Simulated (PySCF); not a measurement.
# C₅H₅N₅Ti (+2): ligand-field states

What do calculations give for the ligand-field states of C₅H₅N₅Ti (+2)?

Programs: PySCF 2.14.0, with routines of our own; each step states its level. All values are computed. Atoms count from 0.

### Step 1. The starting structure

16 atoms, charge 2, states of the metal's open shell are computed; geometry from: model geometry, bond lengths from ionic radii.

### Step 2. Ligand-field states: state-averaged CASSCF

What the job is given:

```
{"job": {"kind": "lf", "basis": {"metal": "x2c-TZVPall", "ligand": "x2c-SVPall"}, "nevpt": true}, "charge": 2, "metal": "Ti", "open_shell": "d2"}
Ti     0.000000     0.000000     0.000000
N      0.000000     0.000000     2.220000
C      0.000000     0.000000     3.370000
H      0.000000     0.000000     4.450000
N      2.186273     0.000000    -0.385499
C      3.318802     0.000000    -0.585194
H      4.382395     0.000000    -0.772734
N     -2.186273     0.000000    -0.385499
C     -3.318802     0.000000    -0.585194
H     -4.382395     0.000000    -0.772734
N      0.000000     2.186273    -0.385499
C      0.000000     3.318802    -0.585194
H      0.000000     4.382395    -0.772734
N     -0.000000    -2.186273    -0.385499
C     -0.000000    -3.318802    -0.585194
H     -0.000000    -4.382395    -0.772734
```

With the program's defaults for keys left out, this is: state-averaged CASSCF of the metal d shell, SC-NEVPT2 on the averaged canonical orbitals, state-interaction spin-orbit coupling.

The run is started by

```sh
$ OMP_NUM_THREADS=1 python lf_run.py task.json out
```

This one command runs all jobs of the session in turn.

The log of the run:

```text
basis functions 213, electrons 90, active (2e, 5o)
stage 1: DIIS on the effective Fock matrix, level shift 0.30
cycle   1  E = -1315.6566898086  dE = -1.316e+03  max|g| = 7.415e-01
cycle   2  E = -1316.4769230832  dE = -8.202e-01  max|g| = 2.347e-01
cycle   3  E = -1316.6029005848  dE = -1.260e-01  max|g| = 1.090e-01
cycle   4  E = -1316.6326065514  dE = -2.971e-02  max|g| = 5.799e-02
cycle   5  E = -1316.6393156414  dE = -6.709e-03  max|g| = 2.659e-02
cycle   6  E = -1316.6415212417  dE = -2.206e-03  max|g| = 1.255e-02
cycle   7  E = -1316.6421192918  dE = -5.981e-04  max|g| = 5.787e-03
cycle   8  E = -1316.6422367234  dE = -1.174e-04  max|g| = 2.950e-03
cycle   9  E = -1316.6422634188  dE = -2.670e-05  max|g| = 1.595e-03
cycle  10  E = -1316.6422696425  dE = -6.224e-06  max|g| = 8.616e-04
cycle  11  E = -1316.6422711905  dE = -1.548e-06  max|g| = 4.370e-04
cycle  12  E = -1316.6422715395  dE = -3.489e-07  max|g| = 2.262e-04
cycle  13  E = -1316.6422716222  dE = -8.276e-08  max|g| = 1.246e-04
cycle  14  E = -1316.6422716438  dE = -2.160e-08  max|g| = 6.880e-05
cycle  15  E = -1316.6422716499  dE = -6.106e-09  max|g| = 3.900e-05
cycle  16  E = -1316.6422716523  dE = -2.378e-09  max|g| = 2.144e-05
cycle  17  E = -1316.6422716532  dE = -9.234e-10  max|g| = 1.076e-05
cycle  18  E = -1316.6422716534  dE = -2.037e-10  max|g| = 5.858e-06
converged average energy = -1316.6422716534

 mult deg   label        CASSCF/cm-1   NEVPT2/cm-1
   3   2   3E                  0.0           0.0
   3   1   3A2               336.3         545.4
   3   1   3B2              4494.7        4728.3
   1   1   1B2             10301.4        8708.2
   1   2   1E              11085.9        9190.5
   1   1   1A1             11417.5        9356.5
   1   1   1B1             11322.4        9658.1
   3   2   3E               9181.8        9862.3
   1   1   1B2             16916.9       15266.3
   1   2   1E              18625.2       17069.0
   1   1   1A1             20227.6       17992.1
   3   2   3E              18972.1       18786.6
   3   1   3B1             18525.7       21199.3
   3   1   3A2             24127.6       23695.9
   1   2   1E              27227.5       27285.8
   1   1   1A1             30451.6       27911.2
   1   1   1A2             29097.4       28927.5
   1   1   1B1             31089.5       31540.9
   1   1   1A1             54273.7       50832.4

spin-orbit levels / cm-1
      0.00  x1  3E 1.00
      4.91  x1  3E 1.00
     50.17  x2  3E 0.98
     94.17  x1  3E 0.95 3A2 0.05
    124.19  x1  3E 1.00
    622.93  x2  3A2 0.98
    637.58  x1  3A2 0.95 3E 0.05
   4793.75  x2  3B2 1.00
   4798.36  x1  3B2 1.00
   8744.21  x1  1B2 0.97
   9254.64  x2  1E 0.99
   9419.68  x1  1A1 0.99
   9717.39  x1  1B1 0.97 3E 0.03
   9920.05  x1  3E 0.97 1B1 0.03
   9931.60  x2  3E 1.00
   9942.20  x1  3E 0.97
   9944.98  x1  3E 1.00
   9948.39  x1  3E 0.99
  15330.26  x1  1B2 1.00
  17135.02  x2  1E 1.00
  18055.73  x1  1A1 1.00
  18833.83  x1  3E 1.00
  18834.56  x1  3E 1.00
  18853.01  x2  3E 1.00
  18872.52  x1  3E 1.00
  18873.81  x1  3E 1.00
  21268.28  x2  3B1 1.00
  21271.15  x1  3B1 1.00
  23762.66  x2  3A2 1.00
  23764.34  x1  3A2 1.00
```

Wall time 15 s (1 thread of Intel Xeon 6975P-C, shared host); peak memory 0.59 GiB.

Key values:

```
             quantity     value
spin-orbit constant ζ  112 cm⁻¹
```

Powder susceptibility:

```
T (K)  χT (cm³ K/mol)  μ(eff)
    2           0.085    0.82
    5           0.158    1.12
   10           0.229    1.35
   20           0.343    1.66
   30           0.435    1.87
   50           0.575    2.15
   75           0.696    2.36
  100           0.780    2.50
  150           0.894    2.67
  200           0.974    2.79
  250           1.038    2.88
  300           1.090    2.95
```

### Step 3. Ligand-field states: state-averaged CASSCF (apical angle at 90°)

What the job is given:

```
{"job": {"kind": "lf", "basis": {"metal": "x2c-TZVPall", "ligand": "x2c-SVPall"}, "nevpt": true, "reuse": true}, "charge": 2, "metal": "Ti", "open_shell": "d2"}
Ti     0.000000     0.000000     0.000000
N      0.000000     0.000000     2.220000
C      0.000000     0.000000     3.370000
H      0.000000     0.000000     4.450000
N      2.220000     0.000000     0.000000
C      3.370000     0.000000     0.000000
H      4.450000     0.000000     0.000000
N     -2.220000     0.000000     0.000000
C     -3.370000     0.000000     0.000000
H     -4.450000     0.000000     0.000000
N      0.000000     2.220000     0.000000
C      0.000000     3.370000     0.000000
H      0.000000     4.450000     0.000000
N     -0.000000    -2.220000     0.000000
C     -0.000000    -3.370000     0.000000
H     -0.000000    -4.450000     0.000000
```

With the program's defaults for keys left out, this is: state-averaged CASSCF of the metal d shell, SC-NEVPT2 on the averaged canonical orbitals, state-interaction spin-orbit coupling.

The log of the run:

```text
basis functions 213, electrons 90, active (2e, 5o)
start from the orbitals of the previous structure
stage 1: DIIS on the effective Fock matrix, level shift 0.30
cycle   1  E = -1307.4382451406  dE = -1.307e+03  max|g| = 2.634e+00
cycle   2  E = -1315.6825143339  dE = -8.244e+00  max|g| = 8.208e-01
cycle   3  E = -1316.4969978022  dE = -8.145e-01  max|g| = 3.224e-01
cycle   4  E = -1316.6089253964  dE = -1.119e-01  max|g| = 1.011e-01
cycle   5  E = -1316.6294525575  dE = -2.053e-02  max|g| = 4.207e-02
cycle   6  E = -1316.6339876631  dE = -4.535e-03  max|g| = 2.575e-02
cycle   7  E = -1316.6352014953  dE = -1.214e-03  max|g| = 1.496e-02
cycle   8  E = -1316.6355550237  dE = -3.535e-04  max|g| = 8.319e-03
cycle   9  E = -1316.6356562299  dE = -1.012e-04  max|g| = 4.379e-03
cycle  10  E = -1316.6356868017  dE = -3.057e-05  max|g| = 2.096e-03
cycle  11  E = -1316.6356961883  dE = -9.387e-06  max|g| = 1.120e-03
cycle  12  E = -1316.6356991779  dE = -2.990e-06  max|g| = 7.089e-04
cycle  13  E = -1316.6357002918  dE = -1.114e-06  max|g| = 4.267e-04
cycle  14  E = -1316.6357007126  dE = -4.208e-07  max|g| = 2.450e-04
cycle  15  E = -1316.6357008560  dE = -1.434e-07  max|g| = 1.263e-04
cycle  16  E = -1316.6357008979  dE = -4.185e-08  max|g| = 7.030e-05
cycle  17  E = -1316.6357009091  dE = -1.120e-08  max|g| = 3.144e-05
cycle  18  E = -1316.6357009117  dE = -2.620e-09  max|g| = 1.491e-05
cycle  19  E = -1316.6357009122  dE = -5.541e-10  max|g| = 6.872e-06
converged average energy = -1316.6357009122

 mult deg   label        CASSCF/cm-1   NEVPT2/cm-1
   3   1   3A2                 0.0           0.0
   3   2   3E                491.0         237.1
   3   1   3B2              6227.4        6198.3
   1   1   1B2             10017.5        8263.4
   1   1   1B1             10892.2        9066.7
   1   2   1E              11689.4        9521.9
   1   1   1A1             12231.0        9927.8
   3   2   3E              10113.5       10554.6
   1   1   1B2             18206.1       16389.2
   1   2   1E              19669.1       17876.1
   1   1   1A1             21097.8       18363.8
   3   2   3E              20088.0       19795.1
   3   1   3B1             20889.7       23421.4
   3   1   3A2             26149.9       25530.3
   1   2   1E              28384.9       28301.8
   1   1   1A1             32476.5       29567.1
   1   1   1A2             31230.3       30829.9
   1   1   1B1             33311.3       33690.0
   1   1   1A1             56899.4       53559.0

spin-orbit levels / cm-1
      0.00  x1  3A2 0.89 3E 0.11
     17.25  x2  3A2 0.90 3E 0.10
    218.90  x1  3E 1.00
    223.23  x1  3E 1.00
    309.04  x2  3E 0.90 3A2 0.10
    341.12  x1  3E 1.00
    384.13  x1  3E 0.89 3A2 0.11
   6243.03  x2  3B2 1.00
   6248.16  x1  3B2 1.00
   8294.45  x1  1B2 0.99
   9112.32  x1  1B1 1.00
   9568.50  x2  1E 1.00
   9971.54  x1  1A1 1.00
  10589.60  x1  3E 1.00
  10602.81  x1  3E 0.99
  10603.56  x2  3E 1.00
  10615.71  x1  3E 1.00
  10618.83  x1  3E 1.00
  16433.86  x1  1B2 1.00
  17922.98  x2  1E 1.00
  18408.99  x1  1A1 1.00
  19824.23  x1  3E 1.00
  19824.43  x1  3E 1.00
  19842.17  x2  3E 1.00
  19860.32  x1  3E 1.00
  19861.04  x1  3E 1.00
  23469.95  x2  3B1 1.00
  23473.10  x1  3B1 1.00
  25577.22  x2  3A2 1.00
  25579.09  x1  3A2 1.00
```

Run time: 13 s. Hardware: 1 thread of Intel Xeon 6975P-C, shared host; peak memory 0.59 GiB.

In short:

```
             quantity     value
spin-orbit constant ζ  114 cm⁻¹
```

Powder susceptibility:

```
T (K)  χT (cm³ K/mol)  μ(eff)
    2           0.059    0.69
   20           0.429    1.85
  100           0.720    2.40
  300           1.122    3.00
```

### Step 4. Ligand-field states: state-averaged CASSCF (apical angle at 95°)

What the job is given:

```
{"job": {"kind": "lf", "basis": {"metal": "x2c-TZVPall", "ligand": "x2c-SVPall"}, "nevpt": true, "reuse": true}, "charge": 2, "metal": "Ti", "open_shell": "d2"}
Ti     0.000000     0.000000     0.000000
N      0.000000     0.000000     2.220000
C      0.000000     0.000000     3.370000
H      0.000000     0.000000     4.450000
N      2.211552     0.000000    -0.193486
C      3.357176     0.000000    -0.293715
H      4.433066     0.000000    -0.387843
N     -2.211552     0.000000    -0.193486
C     -3.357176     0.000000    -0.293715
H     -4.433066     0.000000    -0.387843
N      0.000000     2.211552    -0.193486
C      0.000000     3.357176    -0.293715
H      0.000000     4.433066    -0.387843
N     -0.000000    -2.211552    -0.193486
C     -0.000000    -3.357176    -0.293715
H     -0.000000    -4.433066    -0.387843
```

Level: state-averaged CASSCF of the metal d shell, SC-NEVPT2 on the averaged canonical orbitals, state-interaction spin-orbit coupling.

The log of the run:

```text
basis functions 213, electrons 90, active (2e, 5o)
start from the orbitals of the previous structure
stage 1: DIIS on the effective Fock matrix, level shift 0.30
cycle   1  E = -1312.6746696326  dE = -1.313e+03  max|g| = 2.060e+00
cycle   2  E = -1316.2529119234  dE = -3.578e+00  max|g| = 5.887e-01
cycle   3  E = -1316.5875791284  dE = -3.347e-01  max|g| = 2.148e-01
cycle   4  E = -1316.6319371564  dE = -4.436e-02  max|g| = 7.285e-02
cycle   5  E = -1316.6385154606  dE = -6.578e-03  max|g| = 3.273e-02
cycle   6  E = -1316.6397601829  dE = -1.245e-03  max|g| = 1.332e-02
cycle   7  E = -1316.6400361928  dE = -2.760e-04  max|g| = 6.989e-03
cycle   8  E = -1316.6401086729  dE = -7.248e-05  max|g| = 3.746e-03
cycle   9  E = -1316.6401263792  dE = -1.771e-05  max|g| = 1.900e-03
cycle  10  E = -1316.6401305469  dE = -4.168e-06  max|g| = 9.027e-04
cycle  11  E = -1316.6401316304  dE = -1.084e-06  max|g| = 4.057e-04
cycle  12  E = -1316.6401318779  dE = -2.475e-07  max|g| = 1.701e-04
cycle  13  E = -1316.6401319428  dE = -6.487e-08  max|g| = 9.646e-05
cycle  14  E = -1316.6401319647  dE = -2.185e-08  max|g| = 5.941e-05
cycle  15  E = -1316.6401319729  dE = -8.243e-09  max|g| = 3.528e-05
cycle  16  E = -1316.6401319762  dE = -3.281e-09  max|g| = 2.207e-05
cycle  17  E = -1316.6401319773  dE = -1.163e-09  max|g| = 1.114e-05
cycle  18  E = -1316.6401319777  dE = -3.197e-10  max|g| = 5.347e-06
converged average energy = -1316.6401319777

 mult deg   label        CASSCF/cm-1   NEVPT2/cm-1
   3   2   3E                  0.0           0.0
   3   1   3A2              -210.8          21.2
   3   1   3B2              5290.7        5527.1
   1   1   1B2              9811.0        8271.2
   1   1   1B1             10712.5        9102.4
   1   2   1E              11148.7        9241.4
   1   1   1A1             11642.0        9588.0
   3   2   3E               9469.9       10151.3
   1   1   1B2             17408.9       15819.5
   1   2   1E              18921.8       17389.3
   1   1   1A1             20455.1       18069.4
   3   2   3E              19413.3       19355.0
   3   1   3B1             19807.4       22582.8
   3   1   3A2             25200.5       24833.8
   1   2   1E              27733.0       27882.4
   1   1   1A1             31436.8       28816.4
   1   1   1A2             30247.8       30113.3
   1   1   1B1             32292.4       32884.1
   1   1   1A1             55799.7       52642.8

spin-orbit levels / cm-1
      0.00  x1  3A2 0.58 3E 0.42
      8.35  x2  3E 0.56 3A2 0.44
     21.22  x1  3E 1.00
     25.68  x1  3E 1.00
    143.33  x1  3E 1.00
    180.74  x2  3A2 0.56 3E 0.44
    246.84  x1  3E 0.58 3A2 0.42
   5611.69  x2  3B2 1.00
   5616.51  x1  3B2 1.00
   8338.47  x1  1B2 0.99
   9186.96  x1  1B1 1.00
   9326.86  x2  1E 1.00
   9671.05  x1  1A1 0.99
  10225.68  x1  3E 1.00
  10239.82  x2  3E 1.00
  10241.70  x1  3E 0.99
  10252.24  x1  3E 1.00
  10255.51  x1  3E 0.99
  15903.55  x1  1B2 1.00
  17475.52  x2  1E 1.00
  18153.85  x1  1A1 1.00
  19423.52  x1  3E 1.00
  19423.60  x1  3E 1.00
  19441.41  x2  3E 1.00
  19459.62  x1  3E 1.00
  19460.49  x1  3E 1.00
  22671.03  x2  3B1 1.00
  22674.01  x1  3B1 1.00
  24920.20  x2  3A2 1.00
  24921.99  x1  3A2 1.00
```

It took 13 s on 1 thread of Intel Xeon 6975P-C, shared host; peak memory 0.59 GiB.

Key values:

```
             quantity     value
spin-orbit constant ζ  113 cm⁻¹
```

Powder susceptibility:

```
T (K)  χT (cm³ K/mol)  μ(eff)
    2           0.024    0.44
   20           0.185    1.22
  100           0.658    2.29
  300           1.124    3.00
```

[end of part 1 of 2]
